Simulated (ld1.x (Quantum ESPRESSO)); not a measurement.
# A PAW potential for Er, from input to tests

Aim: build the potential from the settings below, then test how well it stands in for the atom: other configurations, scattering, ghost states and the plane-wave cutoff that it needs.

Program: ld1.x (Quantum ESPRESSO) 7.5. Reference atom: PBE, scalar-relativistic, spherical and spin-unpolarised. All values are calculated.

## (1) The design

Typed settings, in words:

```
element                 : erbium (Er, Z = 68)
type                    : PAW
frozen core             : [Kr]
valence charge          : 32
reference configuration : 4d10 4f12 5s2 5p6 5d0 6s2 6p0
partial waves           : 5s (bound): rcut 1.60, rcutus 1.85 bohr; 6s (bound): rcut 1.60, rcutus 1.85 bohr; 5p (bound): rcut 2.05, rcutus 2.40 bohr; 6p (bound, empty): rcut 2.05, rcutus 2.40 bohr; 4d (bound): rcut 0.80, rcutus 0.90 bohr; 5d (bound, empty): rcut 0.80, rcutus 0.90 bohr; 4f (bound): rcut 0.85, rcutus 1.05 bohr; 4f channel at 0.3 Ry: rcut 0.85, rcutus 1.05 bohr
local potential         : all-electron potential smoothed inside 1.10 bohr (lloc = -2)
core correction         : not asked for
augmentation charge     : PSQ, radius 0.85 bohr
```

The outer shells as boxes (Hund's rule for the drawing; the calculation is spin-unpolarised):

```
[Kr] core
4d [↑↓][↑↓][↑↓][↑↓][↑↓]
4f [↑↓][↑↓][↑↓][↑↓][↑↓][↑ ][↑ ]
5s [↑↓]
5p [↑↓][↑↓][↑↓]
5d [  ][  ][  ][  ][  ]
6s [↑↓]
6p [  ][  ][  ]
```

## (2) Generating the potential

Er.in

```
 &input
   title='Er', zed=68., rel=1, dft='PBE', iswitch=3,
   config='[Xe] 4f12 5d0 6s2 6p0',
   nld=4, rlderiv=2.60, eminld=-14.0, emaxld=5.0, deld=0.04
 /
 &inputp
   pseudotype=3, lpaw=.true., tm=.true., lloc=-2, rcloc=1.10,
   nlcc=.false.,
   which_augfun='PSQ', rmatch_augfun=0.85,
   file_pseudopw='Er.UPF', file_wfcaegen='ae.wfc', file_wfcncgen='nc.wfc', file_beta='beta', file_chi='chi', file_wfcusgen='us.wfc'
 /
8
5S  1  0   2.00   0.00  1.60  1.85  0.0
6S  2  0   2.00   0.00  1.60  1.85  0.0
5P  2  1   6.00   0.00  2.05  2.40  0.0
6P  3  1   0.00   0.00  2.05  2.40  0.0
4D  3  2  10.00   0.00  0.80  0.90  0.0
5D  4  2   0.00   0.00  0.80  0.90  0.0
4F  4  3  12.00   0.00  0.85  1.05  0.0
4F  4  3   0.00   0.30  0.85  1.05  0.0
 &test
   configts(1)='4d10 4f12 5s2 5p6 5d0 6s2 6p0'
 /
```

On the command line:

```bash
$ ld1.x < Er.in > Er.out
```

What the program wrote to Er.out (without the banner and most projector matrices):

```text
     Program LD1 v.7.5
     --------------------------- All-electron run ----------------------------

     Er
     scalar relativistic calculation

     atomic number is 68.00
     dft =PBE   lsd =0 sic =0 latt =0  beta=0.20 tr2=1.0E-14
     Exchange-correlation= PBE
                           (   1   4   3   4   0   0   0)
     mesh =1267 r(mesh) = 100.03222 a.u. xmin = -7.00 dx = 0.01250
     1 Ry =  13.60569312 eV, c = 137.03599908

     n l     nl                  e(Ry)          e(Ha)          e(eV)
     1 0     1S 1( 2.00)     -4217.1390     -2108.5695    -57377.0984
     2 0     2S 1( 2.00)      -708.4555      -354.2277     -9639.0275
     2 1     2P 1( 6.00)      -626.5417      -313.2708     -8524.5339
     3 0     3S 1( 2.00)      -158.7371       -79.3686     -2159.7284
     3 1     3P 1( 6.00)      -133.8243       -66.9122     -1820.7729
     4 0     4S 1( 2.00)       -31.3107       -15.6554      -426.0042
     4 1     4P 1( 6.00)       -23.1195       -11.5597      -314.5563
     3 2     3D 1(10.00)      -102.6649       -51.3324     -1396.8267
     5 0     5S 1( 2.00)        -3.8116        -1.9058       -51.8596
     5 1     5P 1( 6.00)        -1.9391        -0.9695       -26.3823
     4 2     4D 1(10.00)       -12.1529        -6.0764      -165.3484
     4 3     4F 1(12.00)        -0.2304        -0.1152        -3.1351
     5 2     5D 1( 0.00)        -0.0672        -0.0336        -0.9139
     6 0     6S 1( 2.00)        -0.2816        -0.1408        -3.8307
     6 1     6P 1( 0.00)        -0.0833        -0.0416        -1.1331

     final scf error:  7.5E-15 reached in  36 iterations

     Etot =  -26172.745710 Ry,  -13086.372855 Ha, -356098.346315 eV

     Ekin =   28379.594836 Ry,   14189.797418 Ha,  386124.058287 eV
     Encl =  -64237.700355 Ry,  -32118.850178 Ha, -873998.437961 eV
     Eh   =   10240.621545 Ry,    5120.310772 Ha,  139330.754124 eV
     Exc  =    -555.261735 Ry,    -277.630867 Ha,   -7554.720765 eV

     normalization and overlap integrals

     s(1S/1S) =  1.000000  <r> =   0.0204  <r2> =    0.0006  r(max) =   0.0128
     s(2S/2S) =  1.000000  <r> =   0.0865  <r2> =    0.0088  r(max) =   0.0728
     s(2P/2P) =  1.000000  <r> =   0.0767  <r2> =    0.0072  r(max) =   0.0596
     s(3S/3S) =  1.000000  <r> =   0.2253  <r2> =    0.0580  r(max) =   0.2081
     s(3P/3P) =  1.000000  <r> =   0.2245  <r2> =    0.0584  r(max) =   0.2030
     s(4S/4S) =  1.000000  <r> =   0.5081  <r2> =    0.2915  r(max) =   0.4750
     s(4P/4P) =  1.000000  <r> =   0.5390  <r2> =    0.3307  r(max) =   0.4931
     s(3D/3D) =  1.000000  <r> =   0.2038  <r2> =    0.0487  r(max) =   0.1662
     s(5S/5S) =  1.000000  <r> =   1.2532  <r2> =    1.7706  r(max) =   1.1113
     s(5P/5P) =  1.000000  <r> =   1.4970  <r2> =    2.5602  r(max) =   1.2751
     s(4D/4D) =  1.000000  <r> =   0.5837  <r2> =    0.3958  r(max) =   0.5120
     s(4F/4F) =  1.000000  <r> =   0.8327  <r2> =    0.9773  r(max) =   0.5120
     s(5D/5D) =  1.000000  <r> =   3.6848  <r2> =   17.9426  r(max) =   2.1022
     s(6S/6S) =  1.000000  <r> =   4.0183  <r2> =   18.4506  r(max) =   3.3804
     s(6P/6P) =  1.000000  <r> =   5.8984  <r2> =   40.3831  r(max) =   4.7374

     ------------------------ End of All-electron run ------------------------

     --------------------- Generating PAW atomic setup --------------------

      Generating local potential from pseudized AE potential:
      Matching radius rcloc =   1.1000
      Enforcing V''(0)=0 (lloc=-2)

      Local pseudo, rcloc= 1.111 Estimated cut-off energy=    25.64 Ry

      Computing core charge for PAW:

       r > 0.33 : true rho core
       r < 0.33 : rho core = a sin(br)/r    a= 169.88  b=   7.67

      Integrated core pseudo-charge :  16.46
      Wfc-us  5S rcutus= 1.832  Estimated cut-off energy=    15.97 Ry
      Wfc-us  6S rcutus= 1.832  Estimated cut-off energy=    31.04 Ry
      Wfc-us  5P rcutus= 2.412  Estimated cut-off energy=    14.66 Ry
      Wfc-us  6P rcutus= 2.412  Estimated cut-off energy=    27.14 Ry
      Wfc-us  4D rcutus= 0.910  Estimated cut-off energy=   146.56 Ry
      Wfc-us  5D rcutus= 0.910  Estimated cut-off energy=   254.49 Ry
      Wfc-us  4F rcutus= 1.057  Estimated cut-off energy=   141.13 Ry
      Wfc-us  4F rcutus= 1.057  Estimated cut-off energy=   145.34 Ry

     Required augmentation: PSQ   radius:    0.850000

     Q pseudized with Bessel functions
     Expected ecutrho=     789.0930 due to l1=  3   l2=  3

     Estimated PAW energy =-1561.245376 Ryd

     The PAW screened D coefficients
    13.94768     4.61998     0.00000     0.00000     0.00000     0.00000
     0.00000     0.00000
     4.61998     1.52402     0.00000     0.00000     0.00000     0.00000
     0.00000     0.00000
     0.00000     0.00000     1.00599     1.09518     0.00000     0.00000
     0.00000     0.00000
     0.00000     0.00000     1.09518     0.54120     0.00000     0.00000
     0.00000     0.00000
     0.00000     0.00000     0.00000     0.00000   -17.70810    -3.32533
     0.00000     0.00000
     0.00000     0.00000     0.00000     0.00000    -3.32533    -1.68159
     0.00000     0.00000
     0.00000     0.00000     0.00000     0.00000     0.00000     0.00000
    -4.92078    -2.76067
     0.00000     0.00000     0.00000     0.00000     0.00000     0.00000
    -2.76067    -1.54506

     The PAW descreened D coefficients (US)
     3.20352     0.59729     0.00000     0.00000     0.00000     0.00000
     0.00000     0.00000
     0.59729     0.03150     0.00000     0.00000     0.00000     0.00000
     0.00000     0.00000
     0.00000     0.00000    12.14900     0.26689     0.00000     0.00000
     0.00000     0.00000
     0.00000     0.00000     0.26689    -0.34181     0.00000     0.00000
     0.00000     0.00000
     0.00000     0.00000     0.00000     0.00000    -6.24892    -3.42539
     0.00000     0.00000
     0.00000     0.00000     0.00000     0.00000    -3.42539    -2.53358
     0.00000     0.00000
     0.00000     0.00000     0.00000     0.00000     0.00000     0.00000
     5.90448     3.71222
     0.00000     0.00000     0.00000     0.00000     0.00000     0.00000
     3.71222     2.31979

     ------------------- End of pseudopotential generation -------------------

     [... the all-electron block is printed once more ...]


     Computing logarithmic derivative in   2.61630
     Computing logarithmic derivative in   2.61630
     Computing the partial wave expansion
     R is outside the sphere for l=    0 j= 0.00
     R is outside the sphere for l=    0 j= 0.00
     R is outside the sphere for l=    1 j= 0.00
     R is outside the sphere for l=    1 j= 0.00
     R is outside the sphere for l=    2 j= 0.00
     R is outside the sphere for l=    2 j= 0.00
     R is outside the sphere for l=    3 j= 0.00
     R is outside the sphere for l=    3 j= 0.00

     ---------------------- Testing the pseudopotential ----------------------

     Er
     scalar relativistic calculation

     atomic number is 68.00   valence charge is 32.00
     dft = SLA  PW   PBX  PBC   lsd =0 sic =0 latt =0  beta=0.20 tr2=1.0E-14
     mesh =1267 r(mesh) = 100.03222 xmin = -7.00 dx = 0.01250

     n l     nl             e AE (Ry)        e PS (Ry)    De AE-PS (Ry)
     3 2     4D   1(10.00)      -12.15288      -12.15306        0.00018
     4 3     4F   1(12.00)       -0.23043       -0.23061        0.00018
     1 0     5S   1( 2.00)       -3.81161       -3.81178        0.00017
     2 1     5P   1( 6.00)       -1.93906       -1.93913        0.00007
     4 2     5D   1( 0.00)       -0.06717       -0.06723        0.00006
     2 0     6S   1( 2.00)       -0.28155       -0.28162        0.00007
     3 1     6P   1( 0.00)       -0.08328       -0.08333        0.00005

     eps = 3.3E-15  iter = 11

     Etot =  -26172.745710 Ry,  -13086.372855 Ha, -356098.346315 eV
     Etotps = -1561.245275 Ry,    -780.622637 Ha,  -21241.824101 eV

     Ekin =    1541.659818 Ry,     770.829909 Ha,   20975.350389 eV
     Encl =   -3529.336897 Ry,   -1764.668449 Ha,  -48019.074750 eV
     Ehrt =     981.693407 Ry,     490.846704 Ha,   13356.619238 eV
     Ecxc =    -555.261603 Ry,    -277.630802 Ha,   -7554.718978 eV

     ---------------------- End of pseudopotential test ----------------------
```

Wall time 3.3 s (1 thread of Neoverse-V1, shared host). This counts the later configuration tests of the new file too.

Partial waves on a coarse radial grid (AE all-electron, PS pseudo):

```csv
r (bohr),4f AE,4f PS,5d AE,5d PS
0.120,0.1633,0.0034,0.1251,-0.0283
0.240,0.6416,0.0475,-0.0038,-0.1679
0.360,0.9913,0.1910,-0.1629,-0.3373
0.480,1.1140,0.4358,-0.1888,-0.3637
0.600,1.0895,0.6953,-0.1188,-0.2189
0.720,0.9998,0.8550,-0.0109,-0.0334
0.840,0.8906,0.8671,0.1006,0.1002
0.960,0.7828,0.7829,0.2006,0.2006
1.080,0.6843,0.6843,0.2843,0.2843
1.200,0.5973,0.5973,0.3511,0.3511
1.320,0.5217,0.5217,0.4029,0.4029
1.440,0.4564,0.4564,0.4417,0.4417
1.560,0.4002,0.4002,0.4698,0.4698
1.680,0.3519,0.3519,0.4894,0.4894
1.800,0.3104,0.3104,0.5021,0.5021
1.920,0.2745,0.2745,0.5096,0.5096
2.040,0.2436,0.2436,0.5130,0.5130
2.160,0.2169,0.2169,0.5132,0.5132
2.280,0.1936,0.1936,0.5111,0.5111
2.400,0.1734,0.1734,0.5072,0.5072
2.520,0.1558,0.1558,0.5021,0.5021
2.640,0.1404,0.1404,0.4959,0.4959
2.760,0.1268,0.1268,0.4891,0.4891
2.880,0.1149,0.1149,0.4819,0.4819
3.000,0.1044,0.1044,0.4743,0.4743
3.120,0.0951,0.0951,0.4665,0.4665
```

## (3) Testing the new file in other configurations

Er.test.in

```
 &input
   title='Er', zed=68., rel=1, dft='PBE', iswitch=2,
   config='[Xe] 4f12 5d0 6s2 6p0'
 /
 &test
   file_pseudo='Er.UPF', nconf=8,
   configts(1)='4d10 4f12 5s2 5p6 5d0 6s2 6p0',
   configts(2)='4d10 4f12 5s2 5p6 5d0 6s1 6p0',
   configts(3)='4d10 4f12 5s2 5p6 5d0 6s0 6p0',
   configts(4)='4d10 4f11 5s2 5p6 5d0 6s0 6p0',
   configts(5)='4d10 4f11 5s2 5p6 5d1 6s2 6p0',
   configts(6)='4d10 4f12 5s1 5p6 5d0 6s2 6p0',
   configts(7)='4d10 4f12 5s2 5p6 5d1 6s1 6p0',
   configts(8)='4d9 4f12 5s2 5p6 5d0 6s2 6p0'
 /
```

On the command line:

```bash
$ ld1.x < Er.test.in > Er.test.out
```

Er.test.out, the pseudopotential blocks, each with the warnings that came before it:

```text
     ---------------------- Testing the pseudopotential ----------------------

     Er
     scalar relativistic calculation

     atomic number is 68.00   valence charge is 32.00
     dft =SLA  PW   PBX  PBC   lsd =0 sic =0 latt =0  beta=0.20 tr2=1.0E-14
     mesh =1267 r(mesh) = 100.03222 xmin = -7.00 dx = 0.01250

     n l     nl             e AE (Ry)        e PS (Ry)    De AE-PS (Ry)
     3 2     4D   1(10.00)      -12.15288      -12.15306        0.00018
     4 3     4F   1(12.00)       -0.23043       -0.23061        0.00018
     1 0     5S   1( 2.00)       -3.81161       -3.81178        0.00017
     2 1     5P   1( 6.00)       -1.93906       -1.93913        0.00007
     4 2     5D   1( 0.00)       -0.06717       -0.06723        0.00006
     2 0     6S   1( 2.00)       -0.28155       -0.28162        0.00007
     3 1     6P   1( 0.00)       -0.08328       -0.08333        0.00005

     eps = 3.3E-15  iter = 11

     Etot =  -26172.745710 Ry,  -13086.372855 Ha, -356098.346315 eV
     Etotps = -1561.245275 Ry,    -780.622637 Ha,  -21241.824101 eV

     Ekin =    1541.659818 Ry,     770.829909 Ha,   20975.350389 eV
     Encl =   -3529.336897 Ry,   -1764.668449 Ha,  -48019.074750 eV
     Ehrt =     981.693407 Ry,     490.846704 Ha,   13356.619238 eV
     Ecxc =    -555.261603 Ry,    -277.630802 Ha,   -7554.718978 eV

     ---------------------- End of pseudopotential test ----------------------

     ---------------------- Testing the pseudopotential ----------------------

     Er
     scalar relativistic calculation

     atomic number is 68.00   valence charge is 32.00
     dft =SLA  PW   PBX  PBC   lsd =0 sic =0 latt =0  beta=0.20 tr2=1.0E-14
     mesh =1267 r(mesh) = 100.03222 xmin = -7.00 dx = 0.01250

     n l     nl             e AE (Ry)        e PS (Ry)    De AE-PS (Ry)
     3 2     4D   1(10.00)      -12.63570      -12.63597        0.00028
     4 3     4F   1(12.00)       -0.71428       -0.71448        0.00021
     1 0     5S   1( 2.00)       -4.30073       -4.30090        0.00017
     2 1     5P   1( 6.00)       -2.42710       -2.42730        0.00020
     4 2     5D   1( 0.00)       -0.48993       -0.48991       -0.00002
     2 0     6S   1( 1.00)       -0.66574       -0.66575        0.00001
     3 1     6P   1( 0.00)       -0.40271       -0.40279        0.00008

     eps = 2.5E-15  iter = 11

     Etot =  -26172.276656 Ry,  -13086.138328 Ha, -356091.964506 eV
     Etotps = -1560.775981 Ry,    -780.387991 Ha,  -21235.439032 eV
     dEtot_ae =       0.469054 Ry
     dEtot_ps =       0.469294 Ry,   Delta E=      -0.000240 Ry

     Ekin =    1541.136726 Ry,     770.568363 Ha,   20968.233353 eV
     Encl =   -3513.426593 Ry,   -1756.713296 Ha,  -47802.604034 eV
     Ehrt =     966.488210 Ry,     483.244105 Ha,   13149.741986 eV
     Ecxc =    -554.974324 Ry,    -277.487162 Ha,   -7550.810337 eV

     ---------------------- End of pseudopotential test ----------------------

     Warning: n=3, l=2 expected 0 nodes, found 1
     ---------------------- Testing the pseudopotential ----------------------

     Er
     scalar relativistic calculation

     atomic number is 68.00   valence charge is 32.00
     dft =SLA  PW   PBX  PBC   lsd =0 sic =0 latt =0  beta=0.20 tr2=1.0E-14
     mesh =1267 r(mesh) = 100.03222 xmin = -7.00 dx = 0.01250

     n l     nl             e AE (Ry)        e PS (Ry)    De AE-PS (Ry)
     3 2     4D   1(10.00)      -13.20226      -13.20196       -0.00029
     4 3     4F   1(12.00)       -1.28158       -1.28140       -0.00018
     1 0     5S   1( 2.00)       -4.87461       -4.87463        0.00002
     2 1     5P   1( 6.00)       -2.99670       -2.99654       -0.00015
     4 2     5D   1( 0.00)       -0.99065       -0.99065        0.00001
     2 0     6S   1( 0.00)       -1.09388       -1.09395        0.00006
     3 1     6P   1( 0.00)       -0.75666       -0.75743        0.00078

     eps = 1.4E-16  iter = 31

     Etot =  -26171.398004 Ry,  -13085.699002 Ha, -356080.009848 eV
     Etotps = -1559.896948 Ry,    -779.948474 Ha,  -21223.479180 eV
     dEtot_ae =       1.347706 Ry
     dEtot_ps =       1.348327 Ry,   Delta E=      -0.000621 Ry

     Ekin =    1540.230448 Ry,     770.115224 Ha,   20955.902817 eV
     Encl =   -3494.616891 Ry,   -1747.308446 Ha,  -47546.685004 eV
     Ehrt =     949.165117 Ry,     474.582558 Ha,   12914.049300 eV
     Ecxc =    -554.675622 Ry,    -277.337811 Ha,   -7546.746293 eV

     ---------------------- End of pseudopotential test ----------------------
```

5 tests gave no usable energy difference (4d10 4f11 5s2 5p6 5d0 6s0 6p0; 4d10 4f11 5s2 5p6 5d1 6s2 6p0; 4d10 4f12 5s1 5p6 5d0 6s2 6p0; 4d10 4f12 5s2 5p6 5d1 6s1 6p0; others); the test run stopped with "negative rho".

Energies count from the reference configuration 4d10 4f12 5s2 5p6 5d0 6s2 6p0; the error is all-electron less pseudo. A star marks tests that logged a warning. The frozen-core shift comes from a second all-electron run, not shown, with the core orbitals held at their reference shape; it is that run's ΔE less the relaxed one.

```csv
valence configuration,charge,ΔE all-electron (eV),error AE − PS (meV),frozen-core shift (meV)
4d10 4f12 5s2 5p6 5d0 6s1 6p0,+1,6.382,-3.3,+3.3
4d10 4f12 5s2 5p6 5d0 6s0 6p0 *,+2,18.336,-8.4,+8.8
```

## (4) Does it scatter like the atom?

Taken from the files of the generation run. The phase is arctan(r·u′/u) with u = r·R, unwrapped, with energies in Ry. A pole is an energy at which the radial function vanishes at the test radius. The pseudo phase is shifted by a multiple of π to meet the all-electron one at the reference energy. Levels narrower than the energy grid can be missing from the poles. Left out: s, p, where the overlap operator is not positive , so their phases aren't trusted. The last column is the largest difference on the grid between −1 and +1 Ry.

| channel | radius (bohr) | reference (Ry) | poles AE | poles PS | window around the reference with phases within 0.05 rad (Ry) | largest difference near zero (rad) |
| --- | --- | --- | --- | --- | --- | --- |
| d | 2.62 | -0.07 | 1.14 | 1.14 | the whole range | 0.000 |
| f | 2.62 | -0.23 | -0.18, 4.52 | -0.18, 4.51 | the whole range | 0.000 |

Phases (rad) along the scan:

```csv
E (Ry),d AE,d PS,f AE,f PS
-14.00,1.468,1.468,1.472,1.472
-13.04,1.464,1.464,1.468,1.468
-12.08,1.460,1.460,1.465,1.465
-11.12,1.456,1.456,1.460,1.460
-10.16,1.450,1.450,1.456,1.456
-9.20,1.444,1.444,1.450,1.450
-8.24,1.436,1.436,1.444,1.444
-7.28,1.427,1.427,1.437,1.437
-6.32,1.417,1.417,1.428,1.428
-5.36,1.403,1.403,1.418,1.418
-4.40,1.384,1.384,1.405,1.405
-3.44,1.357,1.357,1.387,1.387
-2.48,1.314,1.314,1.363,1.363
-1.52,1.223,1.223,1.325,1.325
-0.56,0.859,0.859,1.219,1.219
0.40,-1.246,-1.246,-1.918,-1.918
1.36,-1.616,-1.616,-2.253,-2.253
2.32,-1.772,-1.772,-3.798,-3.801
3.28,-2.038,-2.038,-4.508,-4.509
4.24,-3.420,-3.418,-4.681,-4.682
```

## (5) Plane-wave convergence, by spherical Bessel functions

This step uses the generator's waves and projectors in a separate script. Basis: spherical Bessel functions vanishing at 20 bohr, q² up to the cutoff; potential fixed at the reference.

No cutoffs are read. The overlap operator is not positive in s, p (lowest eigenvalue -0.253), so the test is not defined there. The ghost test is not conclusive.

## (6) Summary of results

| quantity | value |
| --- | --- |
| cutoffs | not determined |
| bound ghosts | not determined |
| largest test error (AE − PS) | -8.4 meV, for 4d10 4f12 5s2 5p6 5d0 6s0 6p0 (this test logged a warning) (5 tests unsolved) |
| largest phase difference near zero energy, channels read | 0.000 rad |
| lowest eigenvalue of the overlap (Bessel basis) | -0.253 (p) |
| density cutoff estimated by the generator | 789 Ry |

What this shows: The overlap operator is not positive definite in s, p, so a plane-wave run would break down once the basis is large enough. The worst unpolarised test, 4d10 4f12 5s2 5p6 5d0 6s0 6p0, is off by 8.4 meV on 18.3 eV; by total energies transferability rates as good where solved. Freezing the core accounts for most of it. The test run broke off, so later configurations gave nothing; the verdict rests on few tests. No cutoffs are read. Ghosts could not be judged. Near zero energy the phases of the channels with partial waves that could be evaluated agree within 0.001 rad. All of this concerns the isolated atom, not yet a solid.
